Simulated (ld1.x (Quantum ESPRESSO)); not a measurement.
# Pseudopotential generation for Ti: RRKJ, BLYP, part 2 of 2

Task: generate the file, and judge it by its errors in other configurations, its logarithmic derivatives, its ghosts and its cutoff.

ld1.x (Quantum ESPRESSO) 7.5; BLYP, scalar-relativistic. Step numbers count through all parts.

### Step 3. Configuration tests

Contents of Ti.test.in:

```
 &input
   title='Ti', zed=22., rel=1, dft='BLYP', iswitch=2,
   config='[Ar] 3d2 4s1.5 4p0'
 /
 &test
   file_pseudo='Ti.UPF', nconf=8,
   configts(1)='3s2 3p6 3d2 4s1.5 4p0',
   configts(2)='3s2 3p6 3d2 4s2 4p0',
   configts(3)='3s2 3p6 3d2 4s1 4p0',
   configts(4)='3s2 3p6 3d2 4s0 4p0',
   configts(5)='3s2 3p5 3d2 4s2 4p0',
   configts(6)='3s2 3p6 3d2.5 4s1.5 4p0',
   configts(7)='3s2 3p6 3d3 4s0 4p0',
   configts(8)='3s2 3p6 3d1 4s2 4p1'
 /
```

On the command line:

```
$ ld1.x < Ti.test.in > Ti.test.out
```

Ti.test.out, the pseudopotential blocks, each with the warnings that came before it:

```text
     Warning: convergence not achieved
     ---------------------- Testing the pseudopotential ----------------------

     Ti
     scalar relativistic calculation

     atomic number is 22.00   valence charge is 12.00
     dft =BLYP   lsd =0 sic =0 latt =0  beta=0.20 tr2=1.0E-14
     mesh =1177 r(mesh) = 100.37945 xmin = -7.00 dx = 0.01250

     n l     nl             e AE (Ry)        e PS (Ry)    De AE-PS (Ry)
     1 0     3S   1( 2.00)       -4.83773       -4.83774        0.00000
     2 1     3P   1( 6.00)       -3.09592       -3.09593        0.00000
     3 2     3D   1( 2.00)       -0.55504       -0.55504        0.00000
     2 0     4S   1( 1.50)       -0.53294       -0.56908        0.03614  !
     3 1     4P   1( 0.00)       -0.28260       -0.28833        0.00573  !

     eps = 1.0E-12  iter =201

     Etot =   -1707.456426 Ry,    -853.728213 Ha,  -23231.128157 eV
     Etotps =  -117.111033 Ry,     -58.555516 Ha,   -1593.376770 eV

     Ekin =      46.928338 Ry,      23.464169 Ha,     638.492563 eV
     Encl =    -227.459291 Ry,    -113.729646 Ha,   -3094.741314 eV
     Ehrt =      90.374207 Ry,      45.187103 Ha,    1229.603726 eV
     Ecxc =     -14.738614 Ry,      -7.369307 Ha,    -200.529062 eV
     (Ecc =      -0.444533 Ry,      -0.222267 Ha,      -6.048180 eV)
     Epseu=     -12.215672 Ry,      -6.107836 Ha,    -166.202683 eV

     ---------------------- End of pseudopotential test ----------------------

     Warning: convergence not achieved
     ---------------------- Testing the pseudopotential ----------------------

     Ti
     scalar relativistic calculation

     atomic number is 22.00   valence charge is 12.00
     dft =BLYP   lsd =0 sic =0 latt =0  beta=0.20 tr2=1.0E-14
     mesh =1177 r(mesh) = 100.37945 xmin = -7.00 dx = 0.01250

     n l     nl             e AE (Ry)        e PS (Ry)    De AE-PS (Ry)
     1 0     3S   1( 2.00)       -4.58133       -4.56561       -0.01572  !
     2 1     3P   1( 6.00)       -2.83934       -2.82394       -0.01540  !
     3 2     3D   1( 2.00)       -0.30401       -0.28975       -0.01426  !
     2 0     4S   1( 2.00)       -0.31868       -0.33863        0.01994  !
     3 1     4P   1( 0.00)       -0.09839       -0.09280       -0.00558  !

     eps = 1.6E-12  iter =201

     Etot =   -1707.668570 Ry,    -853.834285 Ha,  -23234.014519 eV
     Etotps =  -117.337096 Ry,     -58.668548 Ha,   -1596.452525 eV
     dEtot_ae =      -0.212144 Ry
     dEtot_ps =      -0.226064 Ry,   Delta E=       0.013920 Ry

     Ekin =      46.830180 Ry,      23.415090 Ha,     637.157063 eV
     Encl =    -230.661356 Ry,    -115.330678 Ha,   -3138.307631 eV
     Ehrt =      93.516325 Ry,      46.758162 Ha,    1272.354418 eV
     Ecxc =     -14.924306 Ry,      -7.462153 Ha,    -203.055522 eV
     (Ecc =      -0.444533 Ry,      -0.222267 Ha,      -6.048180 eV)
     Epseu=     -12.097940 Ry,      -6.048970 Ha,    -164.600854 eV

     ---------------------- End of pseudopotential test ----------------------

     Warning: convergence not achieved
     ---------------------- Testing the pseudopotential ----------------------

     Ti
     scalar relativistic calculation

     atomic number is 22.00   valence charge is 12.00
     dft =BLYP   lsd =0 sic =0 latt =0  beta=0.20 tr2=1.0E-14
     mesh =1177 r(mesh) = 100.37945 xmin = -7.00 dx = 0.01250

     n l     nl             e AE (Ry)        e PS (Ry)    De AE-PS (Ry)
     1 0     3S   1( 2.00)       -5.12159       -5.13981        0.01823  !
     2 1     3P   1( 6.00)       -3.37963       -3.39739        0.01776  !
     3 2     3D   1( 2.00)       -0.83107       -0.84753        0.01646  !
     2 0     4S   1( 1.00)       -0.76326       -0.81863        0.05537  !
     3 1     4P   1( 0.00)       -0.48582       -0.50672        0.02090  !

     eps = 9.9E-13  iter =201

     Etot =   -1707.132993 Ry,    -853.566497 Ha,  -23226.727628 eV
     Etotps =  -116.764834 Ry,     -58.382417 Ha,   -1588.666496 eV
     dEtot_ae =       0.323433 Ry
     dEtot_ps =       0.346199 Ry,   Delta E=      -0.022766 Ry

     Ekin =      46.992680 Ry,      23.496340 Ha,     639.367988 eV
     Encl =    -223.897771 Ry,    -111.948885 Ha,   -3046.284358 eV
     Ehrt =      87.030338 Ry,      43.515169 Ha,    1184.108073 eV
     Ecxc =     -14.533659 Ry,      -7.266830 Ha,    -197.740511 eV
     (Ecc =      -0.444533 Ry,      -0.222267 Ha,      -6.048180 eV)
     Epseu=     -12.356422 Ry,      -6.178211 Ha,    -168.117689 eV

     ---------------------- End of pseudopotential test ----------------------

     Warning: convergence not achieved
     ---------------------- Testing the pseudopotential ----------------------

     Ti
     scalar relativistic calculation

     atomic number is 22.00   valence charge is 12.00
     dft =BLYP   lsd =0 sic =0 latt =0  beta=0.20 tr2=1.0E-14
     mesh =1177 r(mesh) = 100.37945 xmin = -7.00 dx = 0.01250

     n l     nl             e AE (Ry)        e PS (Ry)    De AE-PS (Ry)
     1 0     3S   1( 2.00)       -5.76076       -5.82253        0.06176  !
     2 1     3P   1( 6.00)       -4.01724       -4.07722        0.05998  !
     3 2     3D   1( 2.00)       -1.44738       -1.50352        0.05614  !
     2 0     4S   1( 0.00)       -1.26038       -1.36557        0.10519  !
     3 1     4P   1( 0.00)       -0.92930       -0.99556        0.06626  !

     eps = 3.5E-12  iter =201

     Etot =   -1706.124737 Ry,    -853.062369 Ha,  -23213.009606 eV
     Etotps =  -115.677664 Ry,     -57.838832 Ha,   -1573.874803 eV
     dEtot_ae =       1.331689 Ry
     dEtot_ps =       1.433368 Ry,   Delta E=      -0.101679 Ry

     Ekin =      47.000644 Ry,      23.500322 Ha,     639.476332 eV
     Encl =    -215.822360 Ry,    -107.911180 Ha,   -2936.412805 eV
     Ehrt =      79.936314 Ry,      39.968157 Ha,    1087.588954 eV
     Ecxc =     -14.084134 Ry,      -7.042067 Ha,    -191.624399 eV
     (Ecc =      -0.444533 Ry,      -0.222267 Ha,      -6.048180 eV)
     Epseu=     -12.708128 Ry,      -6.354064 Ha,    -172.902886 eV

     ---------------------- End of pseudopotential test ----------------------

     Warning: convergence not achieved
     ---------------------- Testing the pseudopotential ----------------------

     Ti
     scalar relativistic calculation

     atomic number is 22.00   valence charge is 12.00
     dft =BLYP   lsd =0 sic =0 latt =0  beta=0.20 tr2=1.0E-14
     mesh =1177 r(mesh) = 100.37945 xmin = -7.00 dx = 0.01250

     n l     nl             e AE (Ry)        e PS (Ry)    De AE-PS (Ry)
     1 0     3S   1( 2.00)       -5.63144       -5.60225       -0.02918  !
     2 1     3P   1( 5.00)       -3.86673       -3.83327       -0.03345  !
     3 2     3D   1( 2.00)       -1.23153       -1.20092       -0.03062  !
     2 0     4S   1( 2.00)       -0.88315       -0.93558        0.05243  !
     3 1     4P   1( 0.00)       -0.56717       -0.57422        0.00706  !

     eps = 6.6E-13  iter =201

     Etot =   -1704.336177 Ry,    -852.168088 Ha,  -23188.675001 eV
     Etotps =  -114.027094 Ry,     -57.013547 Ha,   -1551.417649 eV
     dEtot_ae =       3.120249 Ry
     dEtot_ps =       3.083938 Ry,   Delta E=       0.036311 Ry

     Ekin =      46.786989 Ry,      23.393495 Ha,     636.569416 eV
     Encl =    -217.122156 Ry,    -108.561078 Ha,   -2954.097418 eV
     Ehrt =      82.611971 Ry,      41.305985 Ha,    1123.993120 eV
     Ecxc =     -13.923178 Ry,      -6.961589 Ha,    -189.434481 eV
     (Ecc =      -0.444533 Ry,      -0.222267 Ha,      -6.048180 eV)
     Epseu=     -12.380721 Ry,      -6.190360 Ha,    -168.448287 eV

     ---------------------- End of pseudopotential test ----------------------

     Warning: convergence not achieved
     ---------------------- Testing the pseudopotential ----------------------

     Ti
     scalar relativistic calculation

     atomic number is 22.00   valence charge is 12.00
     dft =BLYP   lsd =0 sic =0 latt =0  beta=0.20 tr2=1.0E-14
     mesh =1177 r(mesh) = 100.37945 xmin = -7.00 dx = 0.01250

     n l     nl             e AE (Ry)        e PS (Ry)    De AE-PS (Ry)
     1 0     3S   1( 2.00)       -4.44346       -4.44206       -0.00140
     2 1     3P   1( 6.00)       -2.70767       -2.70607       -0.00160
     3 2     3D   1( 2.50)       -0.20414       -0.20143       -0.00272
     2 0     4S   1( 1.50)       -0.28974       -0.31118        0.02144  !
     3 1     4P   1( 0.00)       -0.08485       -0.08209       -0.00277

     eps = 1.0E-11  iter =201

     Etot =   -1707.642606 Ry,    -853.821303 Ha,  -23233.661262 eV
     Etotps =  -117.296733 Ry,     -58.648367 Ha,   -1595.903355 eV
     dEtot_ae =      -0.186180 Ry
     dEtot_ps =      -0.185701 Ry,   Delta E=      -0.000479 Ry

     Ekin =      48.030455 Ry,      24.015228 Ha,     653.487632 eV
     Encl =    -232.466902 Ry,    -116.233451 Ha,   -3162.873325 eV
     Ehrt =      94.771374 Ry,      47.385687 Ha,    1289.430231 eV
     Ecxc =     -15.078898 Ry,      -7.539449 Ha,    -205.158854 eV
     (Ecc =      -0.444533 Ry,      -0.222267 Ha,      -6.048180 eV)
     Epseu=     -12.552763 Ry,      -6.276381 Ha,    -170.789038 eV

     ---------------------- End of pseudopotential test ----------------------

     Warning: convergence not achieved
     ---------------------- Testing the pseudopotential ----------------------

     Ti
     scalar relativistic calculation

     atomic number is 22.00   valence charge is 12.00
     dft =BLYP   lsd =0 sic =0 latt =0  beta=0.20 tr2=1.0E-14
     mesh =1177 r(mesh) = 100.37945 xmin = -7.00 dx = 0.01250

     n l     nl             e AE (Ry)        e PS (Ry)    De AE-PS (Ry)
     1 0     3S   1( 2.00)       -4.80679       -4.85315        0.04636  !
     2 1     3P   1( 6.00)       -3.07812       -3.12308        0.04496  !
     3 2     3D   1( 3.00)       -0.59324       -0.63307        0.03982  !
     2 0     4S   1( 0.00)       -0.67292       -0.73533        0.06242  !
     3 1     4P   1( 0.00)       -0.42157       -0.45585        0.03429  !

     eps = 5.8E-12  iter =201

     Etot =   -1707.121141 Ry,    -853.560571 Ha,  -23226.566370 eV
     Etotps =  -116.723663 Ry,     -58.361831 Ha,   -1588.106338 eV
     dEtot_ae =       0.335285 Ry
     dEtot_ps =       0.387370 Ry,   Delta E=      -0.052084 Ry

     Ekin =      49.525141 Ry,      24.762571 Ha,     673.823872 eV
     Encl =    -228.016002 Ry,    -114.008001 Ha,   -3102.315756 eV
     Ehrt =      89.955936 Ry,      44.977968 Ha,    1223.912865 eV
     Ecxc =     -14.902446 Ry,      -7.451223 Ha,    -202.758109 eV
     (Ecc =      -0.444533 Ry,      -0.222267 Ha,      -6.048180 eV)
     Epseu=     -13.286292 Ry,      -6.643146 Ha,    -180.769210 eV

     ---------------------- End of pseudopotential test ----------------------

     Warning: convergence not achieved
     ---------------------- Testing the pseudopotential ----------------------

     Ti
     scalar relativistic calculation

     atomic number is 22.00   valence charge is 12.00
     dft =BLYP   lsd =0 sic =0 latt =0  beta=0.20 tr2=1.0E-14
     mesh =1177 r(mesh) = 100.37945 xmin = -7.00 dx = 0.01250

     n l     nl             e AE (Ry)        e PS (Ry)    De AE-PS (Ry)
     1 0     3S   1( 2.00)       -5.04736       -5.00289       -0.04448  !
     2 1     3P   1( 6.00)       -3.28740       -3.24402       -0.04338  !
     3 2     3D   1( 1.00)       -0.67791       -0.63760       -0.04031  !
     2 0     4S   1( 2.00)       -0.44642       -0.47511        0.02869  !
     3 1     4P   1( 1.00)       -0.17514       -0.16674       -0.00840  !

     eps = 4.7E-12  iter =201

     Etot =   -1707.321772 Ry,    -853.660886 Ha,  -23229.296094 eV
     Etotps =  -117.008865 Ry,     -58.504433 Ha,   -1591.986715 eV
     dEtot_ae =       0.134654 Ry
     dEtot_ps =       0.102167 Ry,   Delta E=       0.032487 Ry

     Ekin =      43.745997 Ry,      21.872998 Ha,     595.194608 eV
     Encl =    -224.537494 Ry,    -112.268747 Ha,   -3054.988235 eV
     Ehrt =      89.127327 Ry,      44.563664 Ha,    1212.639064 eV
     Ecxc =     -14.419139 Ry,      -7.209569 Ha,    -196.182377 eV
     (Ecc =      -0.444533 Ry,      -0.222267 Ha,      -6.048180 eV)
     Epseu=     -10.925557 Ry,      -5.462778 Ha,    -148.649774 eV

     ---------------------- End of pseudopotential test ----------------------
```

Excitation and ionisation energies from 3s2 3p6 3d2 4s1.5 4p0, with the error of the potential. A star marks tests that logged a warning.

| valence configuration | charge | ΔE all-electron (eV) | error AE − PS (meV) |
| --- | --- | --- | --- |
| 3s2 3p6 3d2 4s2 4p0 * | 0 | -2.886 | +189 |
| 3s2 3p6 3d2 4s1 4p0 * | +1 | 4.401 | -310 |
| 3s2 3p6 3d2 4s0 4p0 * | +2 | 18.119 | -1383 |
| 3s2 3p5 3d2 4s2 4p0 * | +1 | 42.453 | +494 |
| 3s2 3p6 3d2.5 4s1.5 4p0 * | 0 | -2.533 | -6.5 |
| 3s2 3p6 3d3 4s0 4p0 * | +1 | 4.562 | -709 |
| 3s2 3p6 3d1 4s2 4p1 * | 0 | 1.832 | +442 |

### Step 4. Logarithmic derivatives

Taken from the files of the generation run. The phase is arctan(r·u′/u) with u = r·R, unwrapped, with energies in Ry. A pole is an energy at which the radial function vanishes at the test radius. The pseudo phase is shifted by a multiple of π to meet the all-electron one at the reference energy. Levels narrower than the energy grid can be missing from the poles. The last column is the largest difference on the grid between −1 and +1 Ry.

| channel | radius (bohr) | reference (Ry) | poles AE | poles PS | window around the reference with phases within 0.05 rad (Ry) | largest difference near zero (rad) |
| --- | --- | --- | --- | --- | --- | --- |
| s | 1.65 | -4.84 | -3.91 | -3.94 | below -0.6 | 0.155 |
| p | 1.65 | -3.10 | -1.91 | -1.94 | below 1.5 | 0.030 |
| d | 1.65 | -0.56 | 1.05 | 1.03 | the whole range | 0.004 |

Phases (rad) along the scan:

```
E (Ry)    s AE    s PS    p AE    p PS
 -7.00   1.155   1.147   1.265   1.261
 -6.48   1.048   1.037   1.236   1.232
 -5.96   0.792   0.775   1.197   1.192
 -5.44  -0.096  -0.115   1.139   1.133
 -4.92  -1.142  -1.142   1.041   1.033
 -4.40  -1.452  -1.454   0.837   0.826
 -3.88  -1.576  -1.581   0.271   0.256
 -3.36  -1.646  -1.654  -0.804  -0.806
 -2.84  -1.694  -1.706  -1.303  -1.303
 -2.32  -1.732  -1.749  -1.490  -1.493
 -1.80  -1.766  -1.790  -1.588  -1.593
 -1.28  -1.800  -1.832  -1.651  -1.659
 -0.76  -1.834  -1.879  -1.698  -1.710
 -0.24  -1.872  -1.938  -1.739  -1.755
  0.28  -1.916  -2.015  -1.778  -1.800
  0.80  -1.970  -2.126  -1.817  -1.847
  1.32  -2.040  -2.301  -1.860  -1.902
  1.84  -2.135  -2.604  -1.910  -1.972
  2.36  -2.271  -3.103  -1.972  -2.066
  2.88  -2.477  -3.663  -2.053  -2.204
  3.40  -2.792  -4.045  -2.168  -2.424
  3.92  -3.218  -4.264  -2.340  -2.785
  4.44  -3.640  -4.396  -2.609  -3.293
  4.96  -3.951  -4.482  -3.015  -3.761
```

### Step 5. Plane-wave convergence, by spherical Bessel functions

This step uses the generator's waves and projectors in a separate script. Basis: spherical Bessel functions vanishing at 20 bohr, q² up to the cutoff; potential fixed at the reference.

All-electron valence levels (Ry): 3p -3.0959, 4p -0.2826, 3d -0.5550, 3s -4.8377, 4s -0.5329. The lowest levels of each channel (Ry) by cutoff; the last column sums, over occupied levels, occupation times the distance from the level at 400 Ry. A positive value at high cutoff is not a bound level.

```
cutoff (Ry)     p #1     p #2     d #1     s #1     s #2    f #1  Σ f·Δε (mRy)
          8  -1.9772  -0.2039  -0.1142  -4.7141  -0.5297  0.0200        7900.7
         12  -2.5048  -0.2376  -0.1370  -4.7751  -0.5599  0.0200        4521.8
         18  -2.8988  -0.2665  -0.1835  -4.7824  -0.5660  0.0200        2041.5
         25  -3.0546  -0.2819  -0.2422  -4.8066  -0.5662  0.0200         940.4
         35  -3.0928  -0.2876  -0.3697  -4.8321  -0.5678  0.0200         402.9
         45  -3.0941  -0.2880  -0.4789  -4.8353  -0.5688  0.0200         168.8
         55  -3.0945  -0.2880  -0.5386  -4.8356  -0.5689  0.0200          45.7
         70  -3.0956  -0.2882  -0.5543  -4.8371  -0.5690  0.0200           5.0
         90  -3.0959  -0.2883  -0.5550  -4.8377  -0.5690  0.0200           0.9
        110  -3.0959  -0.2883  -0.5551  -4.8377  -0.5691  0.0200           0.5
        400  -3.0960  -0.2883  -0.5551  -4.8377  -0.5691  0.0200           0.0
```

The sum stays within 10 mRy from 70 Ry and within 1 mRy from 90 Ry. The sum leaves out empty levels, which can need more. Ghost test: no level below the all-electron spectrum of its channel (p, d, s, f tested).

### Step 6. Outcome

The summary covers parts 1 to 2.

```
                                                quantity                                                               value
               cutoffs for 10 and 1 mRy, occupied levels                                                     70 Ry and 90 Ry
                                            bound ghosts                                                          none found
                       largest miss of a reference level                                                        492 meV (4s)
                            largest test error (AE − PS)  -1383 meV, for 3s2 3p6 3d2 4s0 4p0 (one of 8 tests with a warning)
largest phase difference near zero energy, channels read                                                           0.155 rad
```

Already in the reference configuration the 4s level is off by 492 meV; it has no partial wave or projector of its own. The worst unpolarised test, 3s2 3p6 3d2 4s0 4p0, is off by 1383 meV on 18.1 eV; by total energies transferability rates as poor. It counts as of middling hardness, with 70 Ry needed at the looser tolerance. It is free of bound ghosts as far as tested. Near zero energy the largest phase difference among the channels read is 0.16 rad, in the s channel. These are tests on the free atom; a crystal test is still owed.

The run behind this took 4.1 s on one thread (processor not recorded).
